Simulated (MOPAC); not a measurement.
# C6H7N (4-methylpyridine) at AM1

Aim: the vertical ionisation energy of C6H7N (4-methylpyridine) at AM1, from 2 runs. 

The results are computed with MOPAC 23.2.5.

3 further runs of the same task are left out: 3 set aside as unsound or not needed.

**1. The system as given**

C6H7N: 14 atoms, total charge 0, spin state singlet. SMILES: `Cc1ccncc1`. Geometry: optimised at AM1.

Bond lengths: C1–C2 1.479 Å, C2–C3 1.401 Å, C3–C4 1.405 Å, C4–N5 1.347 Å, N5–C6 1.347 Å, C2–C7 1.401 Å, C6–C7 1.405 Å, C1–H8 1.118 Å, C1–H9 1.120 Å, C1–H10 1.118 Å, C3–H11 1.098 Å, C4–H12 1.105 Å, C6–H13 1.105 Å, C7–H14 1.098 Å. Some angles: C1–C2–C3 120.9°, C1–C2–C7 120.9°, C3–C2–C7 118.2°, C2–C3–C4 118.7°, C3–C4–N5 123.6°, C4–N5–C6 117.1°, N5–C6–C7 123.6°, C2–C7–C6 118.7°, C2–C1–H8 111.0°, C2–C1–H9 109.8°.

**2. Vibrational wavenumbers at AM1**

run.mop reads:

```
AM1 FORCE THERMO(298,398,100) THREADS=1 AUX(PRECISION=6)
C6H7N

C 0.543990 1 -1.228875 1 1.472598 1
C 0.144722 1 -0.322092 1 0.373891 1
C -0.669563 1 -0.774612 1 -0.672541 1
C -1.033667 1 0.129535 1 -1.685111 1
N -0.642431 1 1.418557 1 -1.710606 1
C 0.141430 1 1.841198 1 -0.699545 1
C 0.560101 1 1.015846 1 0.358237 1
H 0.607346 1 -2.286366 1 1.115760 1
H -0.212606 1 -1.182070 1 2.296632 1
H 1.537401 1 -0.935340 1 1.892908 1
H -1.017584 1 -1.815130 1 -0.705080 1
H -1.674352 1 -0.193436 1 -2.525174 1
H 0.449596 1 2.901232 1 -0.743158 1
H 1.201360 1 1.415176 1 1.154593 1
```

Command:

```console
$ mopac run.mop
```

run.out:

```text
MOPAC v23.2.5
AM1 CALCULATION RESULTS
[...]
           Empirical Formula: C6 H7 N  =    14 atoms
      MOLECULAR POINT GROUP   :   Cs
[...]
 DIPOLE           X         Y         Z       TOTAL
 POINT-CHG.    -1.312    -0.000     0.029     1.312
 HYBRID        -1.012     0.000    -0.004     1.012
 SUM           -2.324    -0.000     0.025     2.324
          GRADIENT NORM =   0.05030
[...]
          ZERO POINT ENERGY      74.120 KCAL/MOL
[...]
 FREQUENCY            78.72         C  1 -- H  9         +33.8% (764.4%)      0.0%
[...]
 FREQUENCY           201.41         C  1 -- C  2         +24.4% (257.9%)      0.0%
[...]
 FREQUENCY          3147.29         C  4 -- H 12         +48.1% ( 70.6%)    100.0%
[...]
 FREQUENCY          3151.16         C  4 -- H 12         +47.2% ( 70.1%)    100.0%
[...]
 FREQUENCY          3202.96         C  7 -- H 14         +48.6% ( 70.6%)    100.0%
[...]
 FREQUENCY          3205.97         C  3 -- H 11         +48.2% ( 70.3%)    100.0%
[...]
   TEMP. (K)   PARTITION FUNCTION   H.O.F.    ENTHALPY  HEAT CAPACITY ENTROPY
                                   KCAL/MOL   CAL/MOLE    CAL/K/MOL  CAL/K/MOL
 298.00  VIB.     0.1027D+02                  1942.4007    15.6442    11.1467
         ROT.     0.1698D+06                   888.2803     2.9808    26.9116
         INT.     0.1744D+07                  2830.6810    18.6250    38.0583
         TRA.     0.8689D+27                  1480.4672     4.9680    39.5035
         TOT.                       24.069    4311.1481    23.5930    77.5618
 298.00  VIB.     0.1027D+02                  1942.4007    15.6442    11.1467
         ROT.     0.1698D+06                   888.2803     2.9808    26.9116
[...]
           FORCE CONSTANT IN CARTESIAN COORDINATES (Millidynes/A)
    ATOM   CHEMICAL       X               Y               Z
   NUMBER   SYMBOL  FORCE CONSTANT  FORCE CONSTANT  FORCE CONSTANT
      1       C        9.389837        8.285806        7.690705
      2       C       13.509444       12.191932        2.865350
      3       C       11.964792       12.264358        2.308798
      4       C       11.880849       12.950882        2.568112
      5       N        8.925570       12.666981        1.413303
      6       C       11.880842       12.951025        2.567976
      7       C       11.964785       12.264720        2.308443
      8       H        1.400475        3.692908        1.655655
      9       H        1.271135        0.629924        4.717066
     10       H        1.400419        3.731039        1.617581
[...]
 * JOB ENDED NORMALLY *
[...]
```

Wall time 0.28 s (1 thread of Arm Neoverse N1, shared host).

**3. The doublet cation: a single-point energy at AM1**

mol.mop reads:

```
AM1 1SCF DISP CHARGE=1 UHF AUX(PRECISION=9) THREADS=1
C6H7N energy

C 0.543990 1 -1.228875 1 1.472598 1
C 0.144722 1 -0.322092 1 0.373891 1
C -0.669563 1 -0.774612 1 -0.672541 1
C -1.033667 1 0.129535 1 -1.685111 1
N -0.642431 1 1.418557 1 -1.710606 1
C 0.141430 1 1.841198 1 -0.699545 1
C 0.560101 1 1.015846 1 0.358237 1
H 0.607346 1 -2.286366 1 1.115760 1
H -0.212606 1 -1.182070 1 2.296632 1
H 1.537401 1 -0.935340 1 1.892908 1
H -1.017584 1 -1.815130 1 -0.705080 1
H -1.674352 1 -0.193436 1 -2.525174 1
H 0.449596 1 2.901232 1 -0.743158 1
H 1.201360 1 1.415176 1 1.154593 1
```

Command:

```console
$ mopac mol.mop
```

mol.out, shortened:

```text
MOPAC v23.2.5
AM1 CALCULATION RESULTS
[...]
           Empirical Formula: C6 H7 N  =    14 atoms
      MOLECULAR POINT GROUP   :   Cs
[...]
     SCF FIELD WAS ACHIEVED
[...]
                              SUM =        242.05181 KCAL/MOL = FINAL HEAT OF FORMATION
          TOTAL ENERGY            =      -1061.75973 EV
          ELECTRONIC ENERGY       =      -4352.31635 EV
          CORE-CORE REPULSION     =       3290.55663 EV
          COSMO AREA              =        133.89 SQUARE ANGSTROMS
          COSMO VOLUME            =        124.70 CUBIC ANGSTROMS
          IONIZATION POTENTIAL    =         15.768102 EV
          ALPHA SOMO LUMO (EV)    =        -15.879 -6.602
          BETA  SOMO LUMO (EV)    =        -15.768 -9.021
          NO. OF ALPHA ELECTRONS  =         18
          NO. OF BETA  ELECTRONS  =         17
          MOLECULAR WEIGHT        =         93.1280         POINT GROUP:  Cs
[...]
                             CARTESIAN COORDINATES
   1    C        0.543990000    -1.228875000     1.472598000
[...]
              NET ATOMIC CHARGES AND DIPOLE CONTRIBUTIONS
  ATOM NO.   TYPE          CHARGE      No. of ELECS.   s-Pop       p-Pop
    1          C          -0.215207        4.2152     1.21906     2.99615
    2          C          -0.062099        4.0621     1.21326     2.84883
    3          C          -0.036812        4.0368     1.25362     2.78320
    4          C           0.112907        3.8871     1.27480     2.61230
    5          N          -0.138463        5.1385     1.73135     3.40711
    6          C           0.112828        3.8872     1.27480     2.61237
    7          C          -0.036653        4.0367     1.25363     2.78302
    8          H           0.127130        0.8729     0.87287
    9          H           0.136842        0.8632     0.86316
   10          H           0.127169        0.8728     0.87283
   11          H           0.208781        0.7912     0.79122
   12          H           0.227389        0.7726     0.77261
[...]
 DIPOLE           X         Y         Z       TOTAL
 POINT-CHG.    -0.014    -0.064     0.130     0.145
 HYBRID         0.221    -0.487     0.582     0.790
 SUM            0.207    -0.551     0.712     0.923
[...]
                    (S**2)  =    0.833095
[...]
 * JOB ENDED NORMALLY *
[...]
```

Run time: 0.04 s. Hardware: 1 thread of Arm Neoverse N1, shared host.

**4. Summary of results**

Level: AM1.

| quantity | value |
| --- | --- |
| run 2, AM1: heat of formation | 24.1 kcal/mol |
| run 2, AM1: lowest harmonic wavenumber | 79 cm⁻¹ |
| run 2, AM1: highest harmonic wavenumber | 3206 cm⁻¹ |
| run 2, AM1: zero-point energy | 310.1 kJ/mol |
| doublet cation: total energy | -39.01895 Eh |
| doublet cation: HOMO energy (over α and β) | -15.77 eV |
| doublet cation: LUMO energy (over α and β) | -9.02 eV |
| doublet cation: heat of formation | 242.1 kcal/mol |
| doublet cation: ⟨S²⟩ | 0.833 |
| vertical ionisation energy (to the doublet cation) | 9.453 eV |

What this shows: Removing an electron at fixed nuclei costs 9.45 eV (912 kJ/mol). All 36 modes (run 2, AM1) are real, so the shape is a minimum at this level.
